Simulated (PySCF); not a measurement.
# CrI₅ (-3): ligand-field states

Wanted: ligand-field states for CrI₅ (-3).

Computed with PySCF 2.14.0 and routines of our own; the level stands in each step. Atoms count from 0.

## Step 1: The system as given

6 atoms, charge -3, states of the metal's open shell are computed; geometry from: model geometry, bond lengths from ionic radii.

## Step 2: Ligand-field states: state-averaged CASSCF in water

The job: settings as JSON, then the geometry in Å.

```
{"job": {"kind": "lf", "basis": {"metal": "x2c-TZVPall", "ligand": "x2c-SVPall"}, "nevpt": true, "solvent": "water"}, "charge": -3, "metal": "Cr", "open_shell": "d4"}
Cr     0.000000     0.000000     0.000000
I      0.000000     0.000000     2.800000
I      2.757462     0.000000    -0.486215
I     -2.757462     0.000000    -0.486215
I      0.000000     2.757462    -0.486215
I     -0.000000    -2.757462    -0.486215
```

Level: state-averaged CASSCF of the metal d shell, SC-NEVPT2 on the averaged canonical orbitals, state-interaction spin-orbit coupling.

On the command line:

```
OMP_NUM_THREADS=1 python lf_run.py task.json out
```

This one command runs all jobs of the session in turn.

The log of the run:

```text
basis functions 228, electrons 292, active (4e, 5o)
stage 1: DIIS on the effective Fock matrix, level shift 0.30
cycle   1  E = -36609.8036513211  dE = -3.661e+04  max|g| = 4.808e-01
cycle   2  E = -36608.4370818461  dE =  1.367e+00  max|g| = 1.593e+00
cycle   3  E = -36606.7661141147  dE =  1.671e+00  max|g| = 2.376e+00
cycle   4  E = -36610.2466598570  dE = -3.481e+00  max|g| = 4.460e-01
cycle   5  E = -36610.5406033598  dE = -2.939e-01  max|g| = 1.100e-01
cycle   6  E = -36610.5658898910  dE = -2.529e-02  max|g| = 8.429e-02
cycle   7  E = -36610.5801835460  dE = -1.429e-02  max|g| = 7.239e-02
cycle   8  E = -36610.5831961677  dE = -3.013e-03  max|g| = 5.586e-02
cycle   9  E = -36610.5837417547  dE = -5.456e-04  max|g| = 5.686e-02
cycle  10  E = -36610.5803616504  dE =  3.380e-03  max|g| = 6.739e-02
cycle  11  E = -36610.5703306175  dE =  1.003e-02  max|g| = 9.009e-02
cycle  12  E = -36610.5445942293  dE =  2.574e-02  max|g| = 1.708e-01
cycle  13  E = -36610.4741737926  dE =  7.042e-02  max|g| = 2.302e-01
cycle  14  E = -36610.2776308532  dE =  1.965e-01  max|g| = 5.822e-01
cycle  15  E = -36609.7322090404  dE =  5.454e-01  max|g| = 9.749e-01
stage 2: quasi-Newton rotations from the point of smallest gradient
cycle  17  E = -36610.5884000139  dE = -5.204e-03  max|g| = 1.291e-02
cycle  18  E = -36610.5887891852  dE = -3.892e-04  max|g| = 9.330e-03
cycle  19  E = -36610.5888394407  dE = -5.026e-05  max|g| = 2.493e-03
cycle  20  E = -36610.5888450036  dE = -5.563e-06  max|g| = 2.812e-04
cycle  21  E = -36610.5888452521  dE = -2.485e-07  max|g| = 8.372e-05
cycle  22  E = -36610.5888452880  dE = -3.591e-08  max|g| = 2.473e-05
cycle  23  E = -36610.5888452897  dE = -1.681e-09  max|g| = 6.130e-06
converged average energy = -36610.5888452897

 mult deg   label        CASSCF/cm-1   NEVPT2/cm-1
   5   1   5B1                 0.0           0.0
   5   1   5A1              4457.2        5677.1
   5   1   5B2              6151.4        8078.4
   5   2   5E               6502.6        8231.4
   3   1   3A2             18189.6       16571.7
   3   2   3E              18365.5       16818.0
   3   1   3B1             19238.0       18251.2
   3   2   3E              20603.2       18821.5
   3   1   3A2             21417.3       19429.2
   3   1   3A1             21157.4       20548.0
   3   1   3B1             23410.6       21485.1
   3   1   3B2             23103.3       22763.6
   3   2   3E              23439.7       23456.2
   3   2   3E              24119.3       23496.6
   3   1   3A1             25448.1       24002.5
   1   1   1B2             27837.5       24699.5
   1   2   1E              27282.9       25414.5
   1   1   1B1             27266.0       25477.7
   1   1   1A1             27271.3       25517.4
   3   1   3B2             25840.5       25519.1
   3   1   3A2             25093.8       25573.9
   3   1   3B1             26763.1       25579.8
   3   2   3E              26034.1       25831.7
   3   2   3E              26886.4       25839.2
   1   2   1E              29097.7       26142.4
   3   1   3A1             28087.5       27094.9
   3   1   3A2             27909.9       27699.7
   1   1   1A1             31441.1       28254.7
   3   2   3E              28961.2       28587.8
   1   1   1A1             30719.5       28599.3
   1   1   1A2             30889.2       29096.5
   1   1   1B1             30664.7       29653.5
   3   1   3B2             30339.1       29909.1
   3   1   3A2             29925.4       30014.4
   3   1   3B1             33736.9       30752.7
   1   1   1B2             31585.5       30775.3
   3   1   3A1             33914.3       30887.1
   1   2   1E              32148.1       31336.6
   3   2   3E              31295.0       31748.7
   3   2   3E              34817.7       31782.1
   3   1   3B2             35586.2       32581.9
   1   2   1E              33356.3       33017.8
   1   1   1B1             35438.4       33289.8
   1   1   1A1             36297.4       34135.9
   1   1   1B2             34411.7       34501.8
   1   1   1A2             35633.6       35210.0
   1   1   1A1             38680.7       35724.8
   1   1   1B1             39151.8       37147.6
   1   2   1E              38077.5       37721.6
   1   2   1E              41075.7       38716.9
   1   1   1B2             42672.9       39514.9
   1   2   1E              44945.2       40634.5
   1   1   1A2             44795.7       40649.0
   1   1   1A1             42006.7       40699.9
   1   1   1B1             47160.6       43390.5
   1   2   1E              48241.3       44693.2
   1   1   1B2             47561.1       44972.9
   3   1   3A2             51832.8       45603.2
   3   2   3E              51856.3       45687.1
   3   1   3A2             54226.8       48080.6

spin-orbit levels / cm-1
      0.00  x2  5B1 1.00
      3.74  x2  5B1 1.00
      4.98  x1  5B1 1.00
   5666.17  x1  5A1 0.99
   5669.09  x2  5A1 1.00
   5677.84  x1  5A1 1.00
   5677.88  x1  5A1 1.00
   8001.31  x1  5B2 0.79 5E 0.21
   8007.60  x2  5B2 0.77 5E 0.23
   8028.08  x1  5B2 0.72 5E 0.28
   8031.14  x1  5B2 0.74 5E 0.26
   8114.90  x2  5E 1.00
   8231.51  x1  5E 0.72 5B2 0.28
   8238.81  x1  5E 0.74 5B2 0.26
   8283.72  x2  5E 0.89 5B2 0.10
   8303.93  x1  5E 1.00
   8383.24  x1  5E 0.78 5B2 0.21
   8395.74  x2  5E 0.88 5B2 0.12
  16566.91  x1  3A2 0.97
  16570.04  x2  3A2 0.99
  16760.61  x1  3E 0.97
  16769.27  x1  3E 1.00
  16820.93  x2  3E 0.99
  16865.64  x1  3E 1.00
  16877.55  x1  3E 1.00
  18250.25  x2  3B1 1.00
  18257.10  x1  3B1 1.00
  18610.78  x1  3E 0.90 3A2 0.09
  18709.32  x1  3E 1.00
  18779.23  x2  3E 0.92 3A2 0.07
```

Run time: 76 s. Hardware: 1 thread of Arm Neoverse V2, shared host; peak memory 0.77 GiB.

From this job:

| quantity | value |
| --- | --- |
| spin-orbit constant ζ | 182 cm⁻¹ |

Powder susceptibility:

```
T (K)  χT (cm³ K/mol)  μ(eff)
    2           2.580    4.54
    5           2.859    4.78
   10           2.928    4.84
   20           2.949    4.86
   30           2.955    4.86
   50           2.959    4.87
   75           2.963    4.87
  100           2.966    4.87
  150           2.972    4.88
  200           2.977    4.88
  250           2.982    4.88
  300           2.988    4.89
```

## Step 3: Ligand-field states: state-averaged CASSCF (apical angle at 90°) in water

The job: settings as JSON, then the geometry in Å.

```
{"job": {"kind": "lf", "basis": {"metal": "x2c-TZVPall", "ligand": "x2c-SVPall"}, "nevpt": true, "solvent": "water", "reuse": true}, "charge": -3, "metal": "Cr", "open_shell": "d4"}
Cr     0.000000     0.000000     0.000000
I      0.000000     0.000000     2.800000
I      2.800000     0.000000     0.000000
I     -2.800000     0.000000     0.000000
I      0.000000     2.800000     0.000000
I     -0.000000    -2.800000     0.000000
```

Method: state-averaged CASSCF of the metal d shell, SC-NEVPT2 on the averaged canonical orbitals, state-interaction spin-orbit coupling.

The log of the run:

```text
basis functions 228, electrons 292, active (4e, 5o)
start from the orbitals of the previous structure
stage 1: DIIS on the effective Fock matrix, level shift 0.30
cycle   1  E = -36607.3826842613  dE = -3.661e+04  max|g| = 3.436e+00
cycle   2  E = -36610.1016377603  dE = -2.719e+00  max|g| = 5.413e-01
cycle   3  E = -36610.4589319165  dE = -3.573e-01  max|g| = 2.203e-01
cycle   4  E = -36610.3781954470  dE =  8.074e-02  max|g| = 4.535e-01
cycle   5  E = -36610.3623781389  dE =  1.582e-02  max|g| = 4.999e-01
cycle   6  E = -36610.3970529756  dE = -3.467e-02  max|g| = 4.462e-01
cycle   7  E = -36610.4664420275  dE = -6.939e-02  max|g| = 2.604e-01
cycle   8  E = -36610.5395819357  dE = -7.314e-02  max|g| = 1.255e-01
cycle   9  E = -36610.5591832852  dE = -1.960e-02  max|g| = 8.115e-02
cycle  10  E = -36610.5665204827  dE = -7.337e-03  max|g| = 2.926e-02
cycle  11  E = -36610.5668034041  dE = -2.829e-04  max|g| = 3.133e-02
cycle  12  E = -36610.5674803525  dE = -6.769e-04  max|g| = 2.547e-02
cycle  13  E = -36610.5674550514  dE =  2.530e-05  max|g| = 2.412e-02
cycle  14  E = -36610.5670491552  dE =  4.059e-04  max|g| = 2.835e-02
cycle  15  E = -36610.5663409300  dE =  7.082e-04  max|g| = 3.449e-02
cycle  16  E = -36610.5646862218  dE =  1.655e-03  max|g| = 4.270e-02
cycle  17  E = -36610.5584233736  dE =  6.263e-03  max|g| = 6.064e-02
stage 2: quasi-Newton rotations from the point of smallest gradient
cycle  19  E = -36610.5685530654  dE = -1.098e-03  max|g| = 5.598e-03
cycle  20  E = -36610.5686447160  dE = -9.165e-05  max|g| = 2.615e-03
cycle  21  E = -36610.5686545544  dE = -9.838e-06  max|g| = 1.794e-03
cycle  22  E = -36610.5686568528  dE = -2.298e-06  max|g| = 1.453e-04
cycle  23  E = -36610.5686569584  dE = -1.057e-07  max|g| = 4.525e-05
cycle  24  E = -36610.5686569730  dE = -1.460e-08  max|g| = 9.907e-06
converged average energy = -36610.5686569730

 mult deg   label        CASSCF/cm-1   NEVPT2/cm-1
   5   1   5B1                 0.0           0.0
   5   1   5A1              4554.2        5704.6
   5   1   5B2              6378.5        8357.8
   5   2   5E               7301.8        9127.3
   3   2   3E              17985.2       16123.7
   3   1   3A2             18127.0       16393.6
   3   1   3B1             19319.0       18302.4
   3   2   3E              21017.2       19323.9
   3   1   3A2             21526.3       19451.7
   3   1   3A1             21219.8       20574.9
   3   1   3B1             23487.9       21517.2
   3   1   3B2             23276.2       22850.9
   3   2   3E              23336.7       23050.6
   3   1   3A1             25551.8       24051.4
   3   2   3E              24746.1       24309.9
   1   1   1B2             27827.3       24558.8
   1   2   1E              27021.5       24788.0
   1   1   1A1             27115.5       25252.3
   1   1   1B1             27249.2       25377.5
   3   1   3B2             26113.4       25823.8
   3   1   3B1             27123.0       25852.2
   3   1   3A2             25510.8       26016.1
   3   2   3E              27310.1       26281.7
   1   2   1E              29407.6       26623.3
   3   2   3E              26661.3       26693.8
   3   1   3A1             28240.5       27198.1
   1   1   1A1             30499.4       27759.1
   3   1   3A2             28832.2       28824.1
   1   1   1A2             30973.5       29082.6
   3   2   3E              29705.7       29409.4
   1   1   1A1             32219.9       29506.9
   1   1   1B1             30799.4       29721.8
   3   1   3A2             30254.5       30345.7
   3   1   3B2             30815.9       30369.1
   1   1   1B2             31728.1       30839.9
   1   2   1E              32065.5       31050.8
   3   1   3A1             34155.4       31112.0
   3   1   3B1             34355.5       31571.1
   3   2   3E              35332.5       32362.8
   3   2   3E              32078.1       32653.7
   3   1   3B2             36004.0       32997.4
   1   1   1B1             35694.6       33456.3
   1   2   1E              34055.6       33917.2
   1   1   1A1             36416.7       34149.5
   1   1   1B2             34687.6       34816.4
   1   1   1A1             38869.5       35900.9
   1   1   1A2             36783.9       36643.0
   1   1   1B1             39571.8       37606.0
   1   2   1E              38913.5       38681.2
   1   2   1E              41718.3       39473.5
   1   1   1B2             42948.0       39660.9
   1   2   1E              44996.5       40651.6
   1   1   1A2             44895.6       40803.1
   1   1   1A1             43116.4       42046.8
   1   1   1B1             47575.0       43795.6
   1   2   1E              49018.7       45502.5
   1   1   1B2             48110.0       45591.3
   3   1   3A2             51920.7       45813.2
   3   2   3E              52098.8       46044.9
   3   1   3A2             54558.8       48339.0

spin-orbit levels / cm-1
      0.00  x2  5B1 1.00
      3.98  x2  5B1 1.00
      5.31  x1  5B1 1.00
   5696.75  x1  5A1 1.00
   5699.09  x2  5A1 1.00
   5706.12  x1  5A1 1.00
   5706.14  x1  5A1 1.00
   8332.80  x1  5B2 0.97 5E 0.03
   8337.41  x2  5B2 0.97
   8351.77  x1  5B2 0.98
   8351.95  x1  5B2 0.98
   9013.66  x2  5E 1.00
   9084.95  x1  5E 0.98
   9092.24  x1  5E 0.98
   9152.38  x2  5E 0.98
   9197.10  x1  5E 1.00
   9224.58  x1  5E 0.96 5B2 0.03
   9263.10  x2  5E 0.99
  16044.68  x1  3E 0.98
  16066.92  x1  3E 1.00
  16122.89  x2  3E 0.99
  16182.71  x1  3E 1.00
  16192.52  x1  3E 1.00
  16396.12  x2  3A2 0.99
  16401.82  x1  3A2 0.98
  18301.93  x2  3B1 1.00
  18308.41  x1  3B1 1.00
  19051.17  x1  3E 0.71 3A2 0.28
  19207.18  x2  3E 0.67 3A2 0.33
  19227.50  x1  3E 1.00
```

Wall time 64 s (1 thread of Arm Neoverse V2, shared host); peak memory 0.78 GiB.

In short:

```
             quantity     value
spin-orbit constant ζ  184 cm⁻¹
```

Powder susceptibility:

```
T (K)  χT (cm³ K/mol)  μ(eff)
    2           2.558    4.52
   20           2.952    4.86
  100           2.969    4.87
  300           2.990    4.89
```

## Step 4: Ligand-field states: state-averaged CASSCF (apical angle at 95°) in water

The job: settings as JSON, then the geometry in Å.

```
{"job": {"kind": "lf", "basis": {"metal": "x2c-TZVPall", "ligand": "x2c-SVPall"}, "nevpt": true, "solvent": "water", "reuse": true}, "charge": -3, "metal": "Cr", "open_shell": "d4"}
Cr     0.000000     0.000000     0.000000
I      0.000000     0.000000     2.800000
I      2.789345     0.000000    -0.244036
I     -2.789345     0.000000    -0.244036
I      0.000000     2.789345    -0.244036
I     -0.000000    -2.789345    -0.244036
```

Level: state-averaged CASSCF of the metal d shell, SC-NEVPT2 on the averaged canonical orbitals, state-interaction spin-orbit coupling.

The log of the run:

```text
basis functions 228, electrons 292, active (4e, 5o)
start from the orbitals of the previous structure
stage 1: DIIS on the effective Fock matrix, level shift 0.30
cycle   1  E = -36609.4573840930  dE = -3.661e+04  max|g| = 1.675e+00
cycle   2  E = -36610.4421971436  dE = -9.848e-01  max|g| = 3.561e-01
cycle   3  E = -36610.5526162510  dE = -1.104e-01  max|g| = 1.175e-01
cycle   4  E = -36610.5568662601  dE = -4.250e-03  max|g| = 1.198e-01
cycle   5  E = -36610.5587786116  dE = -1.912e-03  max|g| = 1.225e-01
cycle   6  E = -36610.5639977121  dE = -5.219e-03  max|g| = 1.151e-01
cycle   7  E = -36610.5676952417  dE = -3.698e-03  max|g| = 1.020e-01
cycle   8  E = -36610.5639407447  dE =  3.754e-03  max|g| = 9.888e-02
cycle   9  E = -36610.5551275835  dE =  8.813e-03  max|g| = 1.261e-01
cycle  10  E = -36610.5231230908  dE =  3.200e-02  max|g| = 2.180e-01
cycle  11  E = -36610.4193865892  dE =  1.037e-01  max|g| = 3.449e-01
cycle  12  E = -36610.1148788834  dE =  3.045e-01  max|g| = 7.575e-01
cycle  13  E = -36609.4338444263  dE =  6.810e-01  max|g| = 1.059e+00
cycle  14  E = -36608.5801570787  dE =  8.537e-01  max|g| = 1.152e+00
cycle  15  E = -36608.0485509801  dE =  5.316e-01  max|g| = 1.644e+00
stage 2: quasi-Newton rotations from the point of smallest gradient
cycle  17  E = -36610.5812425552  dE = -1.730e-02  max|g| = 2.890e-02
cycle  18  E = -36610.5824356204  dE = -1.193e-03  max|g| = 3.105e-02
cycle  19  E = -36610.5831198792  dE = -6.843e-04  max|g| = 1.920e-03
cycle  20  E = -36610.5831299908  dE = -1.011e-05  max|g| = 4.097e-04
cycle  21  E = -36610.5831309857  dE = -9.948e-07  max|g| = 1.781e-04
cycle  22  E = -36610.5831310474  dE = -6.177e-08  max|g| = 5.075e-05
cycle  23  E = -36610.5831310540  dE = -6.628e-09  max|g| = 9.385e-06
converged average energy = -36610.5831310540

 mult deg   label        CASSCF/cm-1   NEVPT2/cm-1
   5   1   5B1                 0.0           0.0
   5   1   5A1              4565.8        5742.0
   5   1   5B2              6299.6        8255.7
   5   2   5E               6993.9        8761.8
   3   2   3E              18177.4       16457.6
   3   1   3A2             18176.4       16494.7
   3   1   3B1             19293.5       18284.4
   3   2   3E              20852.4       19106.1
   3   1   3A2             21498.6       19452.1
   3   1   3A1             21217.0       20574.8
   3   1   3B1             23475.1       21512.1
   3   1   3B2             23240.4       22846.4
   3   2   3E              23429.5       23264.1
   3   2   3E              24494.5       23966.7
   3   1   3A1             25546.6       24075.6
   1   1   1B2             27861.7       24643.9
   1   2   1E              27165.3       25100.7
   1   1   1A1             27211.2       25404.1
   1   1   1B1             27274.3       25440.1
   3   1   3B2             26018.2       25712.3
   3   1   3B1             27010.0       25778.4
   3   1   3A2             25366.1       25861.4
   3   2   3E              27160.7       26119.5
   3   2   3E              26420.9       26344.6
   1   2   1E              29288.8       26412.7
   3   1   3A1             28218.6       27197.6
   1   1   1A1             30634.3       28125.6
   3   1   3A2             28456.2       28343.5
   1   1   1A1             31882.0       28975.6
   3   2   3E              29413.4       29068.0
   1   1   1A2             30962.8       29103.0
   1   1   1B1             30784.5       29723.1
   3   1   3B2             30653.5       30202.3
   3   1   3A2             30170.8       30253.6
   1   1   1B2             31709.3       30853.7
   3   1   3A1             34086.7       31046.5
   1   2   1E              32136.8       31205.0
   3   1   3B1             34129.8       31245.5
   3   2   3E              35145.9       32136.6
   3   2   3E              31793.3       32303.8
   3   1   3B2             35869.9       32854.9
   1   1   1B1             35620.9       33410.3
   1   2   1E              33786.4       33553.4
   1   1   1A1             36394.0       34160.8
   1   1   1B2             34606.8       34711.2
   1   1   1A1             38829.5       35861.2
   1   1   1A2             36319.7       36040.6
   1   1   1B1             39446.8       37469.0
   1   2   1E              38592.9       38284.0
   1   2   1E              41471.8       39170.9
   1   1   1B2             42855.1       39612.4
   1   2   1E              45002.6       40671.9
   1   1   1A2             44876.0       40758.1
   1   1   1A1             42683.7       41508.6
   1   1   1B1             47436.0       43650.5
   1   2   1E              48739.4       45195.8
   1   1   1B2             47943.6       45395.3
   3   1   3A2             51889.2       45729.9
   3   2   3E              52013.9       45911.1
   3   1   3A2             54464.3       48269.9

spin-orbit levels / cm-1
      0.00  x2  5B1 1.00
      3.84  x2  5B1 1.00
      5.13  x1  5B1 1.00
   5732.97  x1  5A1 1.00
   5735.53  x2  5A1 1.00
   5743.19  x1  5A1 1.00
   5743.22  x1  5A1 1.00
   8218.85  x1  5B2 0.94 5E 0.06
   8224.68  x2  5B2 0.94 5E 0.06
   8243.30  x1  5B2 0.96 5E 0.04
   8243.73  x1  5B2 0.96 5E 0.04
   8646.61  x2  5E 1.00
   8724.84  x1  5E 0.96 5B2 0.04
   8732.99  x1  5E 0.96 5B2 0.04
   8793.14  x2  5E 0.97 5B2 0.03
   8832.82  x1  5E 1.00
   8871.98  x1  5E 0.93 5B2 0.06
   8904.36  x2  5E 0.97
  16374.35  x1  3E 0.89 3A2 0.10
  16403.48  x1  3E 1.00
  16448.44  x2  3E 0.81 3A2 0.19
  16505.19  x2  3A2 0.81 3E 0.19
  16509.83  x1  3A2 0.90 3E 0.10
  16512.41  x1  3E 1.00
  16523.03  x1  3E 1.00
  18283.67  x2  3B1 1.00
  18290.33  x1  3B1 1.00
  18873.16  x1  3E 0.83 3A2 0.17
  19003.00  x1  3E 1.00
  19037.58  x2  3E 0.84 3A2 0.16
```

It took 61 s on 1 thread of Arm Neoverse V2, shared host; peak memory 0.8 GiB.

From this job:

```
             quantity     value
spin-orbit constant ζ  183 cm⁻¹
```

Powder susceptibility:

```
T (K)  χT (cm³ K/mol)  μ(eff)
    2           2.572    4.54
   20           2.952    4.86
  100           2.968    4.87
  300           2.989    4.89
```

(Continued in part 2 of 2.)
